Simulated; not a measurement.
**CdSn23O48 defect cell: single point and relaxing the atoms**

Aim: for CdSn23O48 defect cell, 3 runs in a chain (single point and relaxing the atoms).

Program: an electronic-structure code. Level of theory: DFT PBE, scalar-relativistic, plane waves, PAW, and further levels as typed in the inputs. These are calculated values, not measurements.

### Step 1. The structure to begin with

It takes space group Cmmm (No. 65, orthorhombic). The conventional cell has a = 13.399 Å, b = 13.399 Å, c = 9.559 Å, α = 90.00°, β = 90.00°, γ = 90.00°. Cd (site symmetry mmm) has 6 O at 2.05 to 2.06 Å as nearest neighbours. Around Sn (site symmetry mm2) lie 6 O at 2.05 to 2.06 Å. Sn (site symmetry 2/m) is surrounded by 6 O at 2.05 to 2.06 Å. Around Sn (site symmetry 2) lie 6 O at 2.05 to 2.06 Å. Around Sn (site symmetry mmm) lie 6 O at 2.05 to 2.06 Å. Sn (site symmetry m) is surrounded by 6 O at 2.05 to 2.06 Å. Around Sn (site symmetry m2m) lie 6 O at 2.05 to 2.06 Å. Only part of the 22 independent sites is listed.

The input asks for a charge of -2 e on the cell.

Coordinates:

```
Cd Sn O
1.0
     9.47480    0.00000    0.00000
     0.00000    9.47480    0.00000
     0.00000    0.00000    9.55920
Cd Sn O
1 23 48
Direct
  0.00000 0.00000 0.00000
  0.00000 0.00000 0.33333
  0.00000 0.00000 0.66667
  0.00000 0.50000 0.00000
  0.00000 0.50000 0.33333
  0.00000 0.50000 0.66667
  0.50000 0.00000 0.00000
  0.50000 0.00000 0.33333
  0.50000 0.00000 0.66667
  0.50000 0.50000 0.00000
  0.50000 0.50000 0.33333
  0.50000 0.50000 0.66667
  0.25000 0.25000 0.16667
  0.25000 0.25000 0.50000
  0.25000 0.25000 0.83333
  0.25000 0.75000 0.16667
  0.25000 0.75000 0.50000
  0.25000 0.75000 0.83333
  0.75000 0.25000 0.16667
  0.75000 0.25000 0.50000
  0.75000 0.25000 0.83333
  0.75000 0.75000 0.16667
  0.75000 0.75000 0.50000
  0.75000 0.75000 0.83333
  0.15280 0.15280 0.00000
  0.15280 0.15280 0.33333
  0.15280 0.15280 0.66667
  0.15280 0.65280 0.00000
  0.15280 0.65280 0.33333
  0.15280 0.65280 0.66667
  0.65280 0.15280 0.00000
  0.65280 0.15280 0.33333
  0.65280 0.15280 0.66667
  0.65280 0.65280 0.00000
  0.65280 0.65280 0.33333
  0.65280 0.65280 0.66667
  0.09720 0.40280 0.16667
  0.09720 0.40280 0.50000
  0.09720 0.40280 0.83333
  0.09720 0.90280 0.16667
  0.09720 0.90280 0.50000
  0.09720 0.90280 0.83333
  0.59720 0.40280 0.16667
  0.59720 0.40280 0.50000
  0.59720 0.40280 0.83333
  0.59720 0.90280 0.16667
  0.59720 0.90280 0.50000
  0.59720 0.90280 0.83333
  0.34720 0.34720 0.00000
  0.34720 0.34720 0.33333
  0.34720 0.34720 0.66667
  0.34720 0.84720 0.00000
  0.34720 0.84720 0.33333
  0.34720 0.84720 0.66667
  0.84720 0.34720 0.00000
  0.84720 0.34720 0.33333
  0.84720 0.34720 0.66667
  0.84720 0.84720 0.00000
  0.84720 0.84720 0.33333
  0.84720 0.84720 0.66667
  0.40280 0.09720 0.16667
  0.40280 0.09720 0.50000
  0.40280 0.09720 0.83333
  0.40280 0.59720 0.16667
  0.40280 0.59720 0.50000
  0.40280 0.59720 0.83333
  0.90280 0.09720 0.16667
  0.90280 0.09720 0.50000
  0.90280 0.09720 0.83333
  0.90280 0.59720 0.16667
  0.90280 0.59720 0.50000
  0.90280 0.59720 0.83333
```

### Step 2. Single point: CdSn23O48 defect cell, no spin, charge -2

File input.yaml:

```yaml
crystal:
  lattice:
    - [9.4748, 0.0, 0.0]
    - [0.0, 9.4748, 0.0]
    - [0.0, 0.0, 9.5592]
  atoms:
    - { symbol: Cd, position: [0.0, 0.0, 0.0] }
    - { symbol: Sn, position: [0.0, 0.0, 0.3333333333] }
    - { symbol: Sn, position: [0.0, 0.0, 0.6666666667] }
    - { symbol: Sn, position: [0.0, 0.5, 0.0] }
    - { symbol: Sn, position: [0.0, 0.5, 0.3333333333] }
    - { symbol: Sn, position: [0.0, 0.5, 0.6666666667] }
    - { symbol: Sn, position: [0.5, 0.0, 0.0] }
    - { symbol: Sn, position: [0.5, 0.0, 0.3333333333] }
    - { symbol: Sn, position: [0.5, 0.0, 0.6666666667] }
    - { symbol: Sn, position: [0.5, 0.5, 0.0] }
    - { symbol: Sn, position: [0.5, 0.5, 0.3333333333] }
    - { symbol: Sn, position: [0.5, 0.5, 0.6666666667] }
    - { symbol: Sn, position: [0.25, 0.25, 0.1666666667] }
    - { symbol: Sn, position: [0.25, 0.25, 0.5] }
    - { symbol: Sn, position: [0.25, 0.25, 0.8333333333] }
    - { symbol: Sn, position: [0.25, 0.75, 0.1666666667] }
    - { symbol: Sn, position: [0.25, 0.75, 0.5] }
    - { symbol: Sn, position: [0.25, 0.75, 0.8333333333] }
    - { symbol: Sn, position: [0.75, 0.25, 0.1666666667] }
    - { symbol: Sn, position: [0.75, 0.25, 0.5] }
    - { symbol: Sn, position: [0.75, 0.25, 0.8333333333] }
    - { symbol: Sn, position: [0.75, 0.75, 0.1666666667] }
    - { symbol: Sn, position: [0.75, 0.75, 0.5] }
    - { symbol: Sn, position: [0.75, 0.75, 0.8333333333] }
    - { symbol: O, position: [0.1528, 0.1528, 0.0] }
    - { symbol: O, position: [0.1528, 0.1528, 0.3333333333] }
    - { symbol: O, position: [0.1528, 0.1528, 0.6666666667] }
    - { symbol: O, position: [0.1528, 0.6528, 0.0] }
    - { symbol: O, position: [0.1528, 0.6528, 0.3333333333] }
    - { symbol: O, position: [0.1528, 0.6528, 0.6666666667] }
    - { symbol: O, position: [0.6528, 0.1528, 0.0] }
    - { symbol: O, position: [0.6528, 0.1528, 0.3333333333] }
    - { symbol: O, position: [0.6528, 0.1528, 0.6666666667] }
    - { symbol: O, position: [0.6528, 0.6528, 0.0] }
    - { symbol: O, position: [0.6528, 0.6528, 0.3333333333] }
    - { symbol: O, position: [0.6528, 0.6528, 0.6666666667] }
    - { symbol: O, position: [0.0972, 0.4028, 0.1666666667] }
    - { symbol: O, position: [0.0972, 0.4028, 0.5] }
    - { symbol: O, position: [0.0972, 0.4028, 0.8333333333] }
    - { symbol: O, position: [0.0972, 0.9028, 0.1666666667] }
    - { symbol: O, position: [0.0972, 0.9028, 0.5] }
    - { symbol: O, position: [0.0972, 0.9028, 0.8333333333] }
    - { symbol: O, position: [0.5972, 0.4028, 0.1666666667] }
    - { symbol: O, position: [0.5972, 0.4028, 0.5] }
    - { symbol: O, position: [0.5972, 0.4028, 0.8333333333] }
    - { symbol: O, position: [0.5972, 0.9028, 0.1666666667] }
    - { symbol: O, position: [0.5972, 0.9028, 0.5] }
    - { symbol: O, position: [0.5972, 0.9028, 0.8333333333] }
    - { symbol: O, position: [0.3472, 0.3472, 0.0] }
    - { symbol: O, position: [0.3472, 0.3472, 0.3333333333] }
    - { symbol: O, position: [0.3472, 0.3472, 0.6666666667] }
    - { symbol: O, position: [0.3472, 0.8472, 0.0] }
    - { symbol: O, position: [0.3472, 0.8472, 0.3333333333] }
    - { symbol: O, position: [0.3472, 0.8472, 0.6666666667] }
    - { symbol: O, position: [0.8472, 0.3472, 0.0] }
    - { symbol: O, position: [0.8472, 0.3472, 0.3333333333] }
    - { symbol: O, position: [0.8472, 0.3472, 0.6666666667] }
    - { symbol: O, position: [0.8472, 0.8472, 0.0] }
    - { symbol: O, position: [0.8472, 0.8472, 0.3333333333] }
    - { symbol: O, position: [0.8472, 0.8472, 0.6666666667] }
    - { symbol: O, position: [0.4028, 0.0972, 0.1666666667] }
    - { symbol: O, position: [0.4028, 0.0972, 0.5] }
    - { symbol: O, position: [0.4028, 0.0972, 0.8333333333] }
    - { symbol: O, position: [0.4028, 0.5972, 0.1666666667] }
    - { symbol: O, position: [0.4028, 0.5972, 0.5] }
    - { symbol: O, position: [0.4028, 0.5972, 0.8333333333] }
    - { symbol: O, position: [0.9028, 0.0972, 0.1666666667] }
    - { symbol: O, position: [0.9028, 0.0972, 0.5] }
    - { symbol: O, position: [0.9028, 0.0972, 0.8333333333] }
    - { symbol: O, position: [0.9028, 0.5972, 0.1666666667] }
    - { symbol: O, position: [0.9028, 0.5972, 0.5] }
    - { symbol: O, position: [0.9028, 0.5972, 0.8333333333] }
total_charge: -2
scf:
  occupations: { method: gaussian, width: 0.02 }
output:
  efg: { quadrupole_moments_barn: { Cd: 0.83 } }
  populations: true
hamiltonian:
  xc: pbe
kpoints:
  mp_grid: { grid: [2, 2, 2] }
```

Launch:

```sh
dft run input.yaml --threads 8 --pin off --max-ram 16384MiB --backend cpu --events-out ev --progress --plain --runs-dir out
```

The log of the run, cut to the lines that bear on the results:

```text
Warning: RAYON_NUM_THREADS=8 ignored (pool sized by the plan → 8); use --threads N
Cd, Sn: output.efg is read without spin–orbit coupling, which moves field gradients at and beside such atoms by some per cent and up to a factor of two; PAW files take it under magnetization.noncollinear and magnetization.spin_orbit
[...]
Pseudopotentials: kind: paw
Pseudopotential: Cd, paw, valence charge 20, recommended cutoff 420 eV (normal), Cd.paw
Pseudopotential: Sn, paw, valence charge 14, recommended cutoff 420 eV (normal), Sn.paw
Pseudopotential: O, paw, valence charge 6, recommended cutoff 420 eV (normal), O.paw
Functional definition: PBE
[...]
Crystal: 72 atoms, lattice volume = 858.147 Å³
Basis set: ecut = 420 eV, 16839 PW (Γ)
Bands: 388, of which v1, the nominal top of the filled ones, is band 316 counted from 1 (315 counted from 0)
Symmetry: 8 space group operations
Space group: Cmmm (ITA 65), of the structure as read, at distance tolerance 9.5e-5 Å
k-points: 6 of 8
[...]
SCF iter   1: F=—  HF=-174018.073599 eV  |F-HF|=—  |Δ(HF+E_count)|=         —  Δρ=9.52e-3  dr2=1.21e0  ethr=1.77e-3  ⟨swp⟩=5.5  Hψ=9270  notcnv=0  defer=152
[...]
SCF iter  18: F=-174017.741032 eV  HF=-174017.741032 eV  |F-HF|=1.96e-8  |Δ(HF+E_count)|=   7.36e-9  Δρ=2.27e-6  dr2=4.01e-8  ethr=1.58e-11  ⟨swp⟩=13.3  Hψ=10908  notcnv=0
[...]
SCF converged after 18 iterations
Free energy (F): -174017.741032 eV
[...]
E sigma→0 (E₀):  -174017.738574 eV
[...]
     5     Sn     12.2781
     6     Sn     12.2685
     7     Sn     12.2781
     8     Sn     12.2781
     9     Sn     12.2842
    10     Sn     12.2771
    11     Sn     12.2771
    12     Sn     12.2869
    13     Sn     12.2811
    14     Sn     12.2869
    15     Sn     12.2874
    16     Sn     12.2757
    17     Sn     12.2874
    18     Sn     12.2874
    19     Sn     12.2757
    20     Sn     12.2874
    21     Sn     12.2869
    22     Sn     12.2811
    23     Sn     12.2869
    24      O      6.8908
    25      O      6.8205
    26      O      6.8205
    27      O      6.8188
    28      O      6.8218
    29      O      6.8218
    30      O      6.8188
    31      O      6.8218
    32      O      6.8218
    33      O      6.8241
    34      O      6.8219
    35      O      6.8219
    36      O      6.8191
    37      O      6.8217
    38      O      6.8191
    39      O      6.8921
    40      O      6.8243
    41      O      6.8921
    42      O      6.8216
    43      O      6.8211
    44      O      6.8216
    45      O      6.8191
    46      O      6.8217
    47      O      6.8191
    48      O      6.8241
    49      O      6.8219
    50      O      6.8219
    51      O      6.8188
    52      O      6.8218
    53      O      6.8218
    54      O      6.8188
    55      O      6.8218
    56      O      6.8218
    57      O      6.8908
    58      O      6.8205
    59      O      6.8205
    60      O      6.8191
    61      O      6.8217
    62      O      6.8191
    63      O      6.8216
    64      O      6.8211
    65      O      6.8216
    66      O      6.8921
    67      O      6.8243
    68      O      6.8921
    69      O      6.8191
    70      O      6.8217
    71      O      6.8191
  spilling = 0.005221 (of n_electrons = 632.000000)
```

Wall time 33 s (8 threads of Intel Xeon Platinum 8488C (Sapphire Rapids), shared host); peak memory 8.2 GiB.

### Step 3. Relaxing the atoms

Against the reference cell of the series, a supercell is built; atom 1 becomes Cd.

input.yaml, as its differences from that of step 2:

```diff
@@ -82,2 +82,4 @@
 output:
+  forces: true
+  stress: false
   efg: { quadrupole_moments_barn: { Cd: 0.83 } }
@@ -88 +90,4 @@
   mp_grid: { grid: [2, 2, 2] }
+relax:
+  f_tol: 0.02
+  max_steps: 40
```

Launch:

```sh
dft run input.yaml --threads 8 --pin off --max-ram 16384MiB --backend cpu --events-out ev --progress --plain --runs-dir out
```

The log of the run:

```text
Warning: RAYON_NUM_THREADS=8 ignored (pool sized by the plan → 8); use --threads N
Cd, Sn: output.efg is read without spin–orbit coupling, which moves field gradients at and beside such atoms by some per cent and up to a factor of two; PAW files take it under magnetization.noncollinear and magnetization.spin_orbit
Engine: dft, x86_64-unknown-linux-gnu
[... 5 set-up lines as earlier in the session ...]
  parameter kappa = 0.804
  parameter beta = 0.06672455060314922
  exchange = pbe_x(kappa = kappa, mu = beta*pi^2/3)
  correlation = pbe_c(beta = beta)
Crystal: 72 atoms, lattice volume = 858.147 Å³
Basis set: ecut = 420 eV, 16839 PW (Γ), exchange–correlation on 128×128×128 points (8 copies of the dense FFT grid, shifted against one another)
Bands: 388, of which v1, the nominal top of the filled ones, is band 316 counted from 1 (315 counted from 0)
[... 2 set-up lines as earlier in the session ...]
k-points: 6 of 8
Non-local potential: Cd, projectors of the file, l = 0: 3, l = 1: 2, l = 2: 2, l = 3: 1
Non-local potential: Sn, projectors of the file, l = 0: 2, l = 1: 2, l = 2: 2, l = 3: 2
Non-local potential: O, projectors of the file, l = 0: 2, l = 1: 2, l = 2: 1
PAW form: soft (Blöchl's): semilocal exchange-correlation on the pseudo side does not see the compensation charge
PAW one-centre angular grid: Cd, 590 points (default); XC on 64 Gauss nodes
PAW one-centre angular grid: Sn, 590 points (default); XC on 64 Gauss nodes
PAW one-centre angular grid: O, 110 points (default); XC on 64 Gauss nodes
Initial density: superposition of atomic densities (neutral atoms scaled as one to the charged cell's electrons: chi_scale 0, normalization atom), corrected by the library's trained network
Initial wavefunctions: pseudopotential atomic-orbital guess
Functional: x = pbe(κ = 0.804, μ = 0.2195149727645171), c = pbe(β = 0.06672455060314922)
SCF iter   1: F=—  HF=-174018.072850 eV  |F-HF|=—  |Δ(HF+E_count)|=         —  Δρ=9.52e-3  dr2=1.21e0  ethr=1.77e-3  ⟨swp⟩=5.5  Hψ=9270  notcnv=0  defer=152
preconditioner: auto → Resta (q_TF=auto, 2.593 Å⁻¹)  ε∞=3.6  [insulator: Δε(μ)=0.305 eV  Ē_g=19.465 eV  σ=0.020 eV  W_gap=1.00  n_scr=250 (ndim 8)  ℏωp=31.7 eV  f_vac=0.029  D(μ)=0.00/eV (n_scr^D=0)  ε∞_Penn≈3.6]
SCF iter   2: F=—  HF=-174017.813438 eV  |F-HF|=—  |Δ(HF+E_count)|=   2.59e-1  Δρ=5.91e-3  dr2=2.23e-1  ethr=1.92e-4  ⟨swp⟩=2.7  Hψ=3904  notcnv=0  defer=401
preconditioner: auto → LDOS  [insulator: Δε(μ)=1.002 eV  Ē_g=19.504 eV  σ=0.020 eV  W_gap=0.69  n_scr=250 (ndim 8)  ℏωp=31.7 eV  f_vac=0.029  D(μ)=22.30/eV (n_scr^D=146)  ε∞_Penn≈3.6  β→1.0]
SCF iter   3: F=—  HF=-174017.747527 eV  |F-HF|=—  |Δ(HF+E_count)|=   6.59e-2  Δρ=1.97e-3  dr2=3.22e-2  ethr=3.52e-5  ⟨swp⟩=2.3  Hψ=3857  notcnv=0  defer=401
SCF iter   4: F=—  HF=-174017.742230 eV  |F-HF|=—  |Δ(HF+E_count)|=   5.30e-3  Δρ=1.58e-3  dr2=2.02e-2  ethr=5.09e-6  ⟨swp⟩=2.0  Hψ=3848  notcnv=0  defer=401
SCF iter   5: F=—  HF=-174017.739201 eV  |F-HF|=—  |Δ(HF+E_count)|=   3.03e-3  Δρ=4.95e-4  dr2=2.31e-3  ethr=3.19e-6  ⟨swp⟩=2.0  Hψ=3072  notcnv=0  defer=401
SCF iter   6: F=—  HF=-174017.740134 eV  |F-HF|=—  |Δ(HF+E_count)|=   9.33e-4  Δρ=2.65e-4  dr2=7.47e-4  ethr=3.66e-7  ⟨swp⟩=2.0  Hψ=3038  notcnv=0  defer=401
SCF iter   7: F=—  HF=-174017.740197 eV  |F-HF|=—  |Δ(HF+E_count)|=   6.35e-5  Δρ=2.01e-4  dr2=3.94e-4  ethr=1.18e-7  ⟨swp⟩=2.0  Hψ=2841  notcnv=0  defer=401
SCF iter   8: F=—  HF=-174017.740192 eV  |F-HF|=—  |Δ(HF+E_count)|=   4.85e-6  Δρ=1.20e-4  dr2=1.67e-4  ethr=6.24e-8  ⟨swp⟩=2.0  Hψ=3008  notcnv=0  defer=401
SCF iter   9: F=—  HF=-174017.740183 eV  |F-HF|=—  |Δ(HF+E_count)|=   9.20e-6  Δρ=9.08e-5  dr2=7.46e-5  ethr=2.64e-8  ⟨swp⟩=2.0  Hψ=2666  notcnv=0  defer=401
[... 298 lines left out ...]
    - { symbol: O, position: [0.10263128861021074, 0.8973687113897894, 0.18110125992945308] }
    - { symbol: O, position: [0.09746150571203564, 0.9025384942879644, 0.5] }
    - { symbol: O, position: [0.10263128861021074, 0.8973687113897894, 0.8188987400705469] }
    - { symbol: O, position: [0.5975724657320693, 0.4024275342679306, 0.16743183324991834] }
    - { symbol: O, position: [0.5966859332185112, 0.40331406678148896, 0.5] }
    - { symbol: O, position: [0.5975724657320693, 0.4024275342679306, 0.8325681667500817] }
    - { symbol: O, position: [0.5964885433511312, 0.9029206749621932, 0.1674208490807518] }
    - { symbol: O, position: [0.6002840018610602, 0.9054534056073593, 0.5] }
    - { symbol: O, position: [0.5964885433511312, 0.9029206749621932, 0.8325791509192483] }
    - { symbol: O, position: [0.3504668125283525, 0.3504668125283525, 2.599202839790583e-21] }
    - { symbol: O, position: [0.347483249059651, 0.347483249059651, 0.33330923959347053] }
    - { symbol: O, position: [0.347483249059651, 0.347483249059651, 0.6666907604065294] }
    - { symbol: O, position: [0.34943626227032265, 0.8453952677797579, 2.599202839790583e-21] }
    - { symbol: O, position: [0.35430782015252776, 0.8420149743296318, 0.335590735177081] }
    - { symbol: O, position: [0.35430782015252776, 0.8420149743296318, 0.6644092648229188] }
    - { symbol: O, position: [0.8453952677797579, 0.3494362622703226, 2.599202839790583e-21] }
    - { symbol: O, position: [0.8420149743296318, 0.35430782015252776, 0.335590735177081] }
    - { symbol: O, position: [0.8420149743296318, 0.35430782015252776, 0.6644092648229188] }
    - { symbol: O, position: [0.8397177172998829, 0.8397177172998829, 2.599202839790583e-21] }
    - { symbol: O, position: [0.8458618289921952, 0.8458618289921952, 0.33414052396083754] }
    - { symbol: O, position: [0.8458618289921952, 0.8458618289921952, 0.6658594760391625] }
    - { symbol: O, position: [0.40351145664886867, 0.0970793250378071, 0.1674208490807518] }
    - { symbol: O, position: [0.39971599813893954, 0.09454659439264057, 0.5] }
    - { symbol: O, position: [0.40351145664886867, 0.0970793250378071, 0.8325791509192483] }
    - { symbol: O, position: [0.4024275342679306, 0.5975724657320693, 0.16743183324991834] }
    - { symbol: O, position: [0.40331406678148896, 0.5966859332185112, 0.5] }
    - { symbol: O, position: [0.4024275342679306, 0.5975724657320693, 0.8325681667500817] }
    - { symbol: O, position: [0.8973687113897894, 0.10263128861021074, 0.18110125992945308] }
    - { symbol: O, position: [0.9025384942879644, 0.09746150571203564, 0.5] }
    - { symbol: O, position: [0.8973687113897894, 0.10263128861021074, 0.8188987400705469] }
    - { symbol: O, position: [0.9029206749621932, 0.5964885433511312, 0.1674208490807518] }
    - { symbol: O, position: [0.9054534056073593, 0.6002840018610602, 0.5] }
    - { symbol: O, position: [0.9029206749621932, 0.5964885433511312, 0.8325791509192483] }
--- Löwdin populations: 72 sites ---
  site symbol       q [e]
     0     Cd     18.4657
     1     Sn     12.2827
     2     Sn     12.2827
     3     Sn     12.2679
     4     Sn     12.2658
     5     Sn     12.2658
     6     Sn     12.2679
     7     Sn     12.2658
     8     Sn     12.2658
     9     Sn     12.2693
    10     Sn     12.2678
    11     Sn     12.2678
    12     Sn     12.2706
    13     Sn     12.2676
    14     Sn     12.2706
    15     Sn     12.2749
    16     Sn     12.2664
    17     Sn     12.2749
    18     Sn     12.2749
    19     Sn     12.2664
    20     Sn     12.2749
    21     Sn     12.2706
    22     Sn     12.2676
    23     Sn     12.2706
    24      O      6.9009
    25      O      6.8245
    26      O      6.8245
    27      O      6.8206
    28      O      6.8239
    29      O      6.8239
    30      O      6.8206
    31      O      6.8239
    32      O      6.8239
    33      O      6.8261
    34      O      6.8204
    35      O      6.8204
    36      O      6.8208
    37      O      6.8229
    38      O      6.8208
    39      O      6.9088
    40      O      6.8273
    41      O      6.9088
    42      O      6.8224
    43      O      6.8224
    44      O      6.8224
    45      O      6.8208
    46      O      6.8229
    47      O      6.8208
    48      O      6.8261
    49      O      6.8204
    50      O      6.8204
    51      O      6.8206
    52      O      6.8239
    53      O      6.8239
    54      O      6.8206
    55      O      6.8239
    56      O      6.8239
    57      O      6.9009
    58      O      6.8245
    59      O      6.8245
    60      O      6.8208
    61      O      6.8229
    62      O      6.8208
    63      O      6.8224
    64      O      6.8224
    65      O      6.8224
    66      O      6.9088
    67      O      6.8273
    68      O      6.9088
    69      O      6.8208
    70      O      6.8229
    71      O      6.8208
  spilling = 0.005262 (of n_electrons = 632.000000)
```

It took 80 s on 8 threads of Intel Xeon Platinum 8488C (Sapphire Rapids), shared host; peak memory 9.5 GiB.

Step by step:

| step | E - E(step 1) (eV/cell) | largest force component (eV/Å) |
| --- | --- | --- |
| 1 | 0.0000 | 2.2240 |
| 2 | -1.4253 | 0.6237 |
| 3 | -1.5243 | 0.1337 |
| 4 | -1.5327 | 0.0538 |
| 5 | -1.5339 | 0.0112 |

Step 1 is the start.

(Continued in part 2 of 2.)
